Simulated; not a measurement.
**C2H7B2F: vertical energies of changing the electron count**

Aim: vertical energies of changing the electron count, for C2H7B2F, run from a script.

All numbers are computed with an electronic-structure code through its Python package. Level of theory: MP2/cc-pVDZ.

## (1) The structure

Bond lengths: B1–C2 1.630 Å, C2–F3 1.380 Å, C2–B4 1.564 Å, B4–C5 1.593 Å, B1–H6 1.214 Å, B1–H7 1.144 Å, C2–H8 1.093 Å, B4–H9 1.258 Å, C5–H10 1.115 Å, C5–H11 1.082 Å, C5–H12 1.076 Å. Angles (14 of 18 angles, heavy atoms first): B1–C2–F3 109.8°, B1–C2–B4 109.6°, F3–C2–B4 110.1°, C2–B4–C5 123.7°, B1–C2–H8 106.1°, F3–C2–H8 110.4°, B4–C2–H8 110.9°, C2–B1–H6 116.3°, C2–B1–H7 121.9°, C2–B4–H9 117.3°, C5–B4–H9 118.3°, B4–C5–H10 105.8°, B4–C5–H11 107.5°, B4–C5–H12 111.1°.

No structure file is read: the coordinates are typed or built in the script.

## (2) The script

run_ip.py

```python
import dft as az
from ase import Atoms


def single_point(molecule, charge=0, unpaired=0):
    calc = (
        molecule.calculation()
        .basis(gaussian="cc-pVDZ")
        .correlation("mp2")
        .scf(lower_state_search="light")
    )
    if charge:
        calc = calc.charge(charge)
    if unpaired:
        calc = calc.spin("collinear", total=unpaired)
    report = calc.run().report
    if report["published_state_doubts"]:
        print("  doubts:", report["published_state_doubts"])
    return report["free_energy_ev"]


def main() -> None:
    atoms = Atoms(["B", "C", "F", "B", "C", "H", "H", "H", "H", "H", "H", "H"], positions=[
        (1.5582, -0.4289, 0.9126),
        (-0.0252, -0.8032, 0.8141),
        (-0.536, -1.0104, 2.079),
        (-0.7954, 0.3607, 0.1088),
        (-0.6709, 0.6894, -1.4452),
        (1.8328, 0.5927, 1.5072),
        (2.3588, -1.0354, 0.3643),
        (-0.0826, -1.7216, 0.2242),
        (-1.6852, 0.9505, 0.7745),
        (-0.3645, 1.7593, -1.5053),
        (0.098, 0.0465, -1.8522),
        (-1.6111, 0.5454, -1.948),
    ])
    mol = az.Crystal.molecule_from_ase(atoms)

    parent = single_point(mol, 0, 0)
    cation = single_point(mol, 1, 1)
    print(f"E(N)   = {parent:.5f} eV")
    print(f"E(N-1) = {cation:.5f} eV  (1 unpaired)")
    print(f"vertical ionisation energy {cation - parent:.3f} eV")


if __name__ == "__main__":
    main()
```

## (3) What the engine is handed

The package turns the script's settings into the engine's input (first run):

```yaml
crystal:
  periodic: [false, false, false]
  atoms:
    - { symbol: B, position_ang: [1.5582, -0.4289, 0.9126] }
    - { symbol: C, position_ang: [-0.0252, -0.8032, 0.8141] }
    - { symbol: F, position_ang: [-0.536, -1.0104, 2.079] }
    - { symbol: B, position_ang: [-0.7954, 0.3607, 0.1088] }
    - { symbol: C, position_ang: [-0.6709, 0.6894, -1.4452] }
    - { symbol: H, position_ang: [1.8328, 0.5927, 1.5072] }
    - { symbol: H, position_ang: [2.3588, -1.0354, 0.3643] }
    - { symbol: H, position_ang: [-0.0826, -1.7216, 0.2242] }
    - { symbol: H, position_ang: [-1.6852, 0.9505, 0.7745] }
    - { symbol: H, position_ang: [-0.3645, 1.7593, -1.5053] }
    - { symbol: H, position_ang: [0.098, 0.0465, -1.8522] }
    - { symbol: H, position_ang: [-1.6111, 0.5454, -1.948] }
basis:
  gaussian:
    orbitals: cc-pVDZ
correlation:
  method: mp2
scf:
  lower_state_search: light
```

## (4) Running it

On the command line:

```console
> python run_ip.py
```

Output:

```text
E(N)   = -6237.08074 eV
E(N-1) = -6226.51646 eV  (1 unpaired)
vertical ionisation energy 10.564 eV
```

It took 10 s on 1 thread of Intel Xeon 6975P-C (Granite Rapids), shared host; peak memory 0.33 GiB.

## (5) Inputs of later runs

The engine's inputs for the other runs:

Run 2, against run 1:

```diff
@@ -18,0 +19,4 @@
+magnetization:
+  spin_polarized: true
+  initial_magnetization: 1.0
+total_charge: 1.0
```

Lines on the test bed's own set-up are left out of the output.

## (6) What each run gave

The 2 runs, in the order started:

| run | system | unpaired or total moment | energy (eV) | <S²> | iterations in all | CPU time (s) |
| --- | --- | --- | --- | --- | --- | --- |
| 1 | C2H7B2F | not set | -6237.0807 | 0.00 | 15 | 1.8 |
| 2 | C2H7B2F, charge +1 | 1 | -6226.5165 | 0.77 | 122 | 8 |

Totals carry meaning only in balanced differences at one level of theory.

## (7) Outcome

| quantity | value |
| --- | --- |
| vertical ionisation energy | 10.564 eV |
| runs compared | 2 |

What this shows: The ionisation energy is a difference of two total energies at the neutral geometry. At this unrelaxed geometry removing an electron costs 10.56 eV. The geometry is a force-field or estimated start, not a minimum of this method, and the basis set is short of its limit. All parts are taken at fixed geometry, without zero-point energy. At an unrelaxed start these energies can be a whole eV from those at the minimum, and a small affinity can change sign.
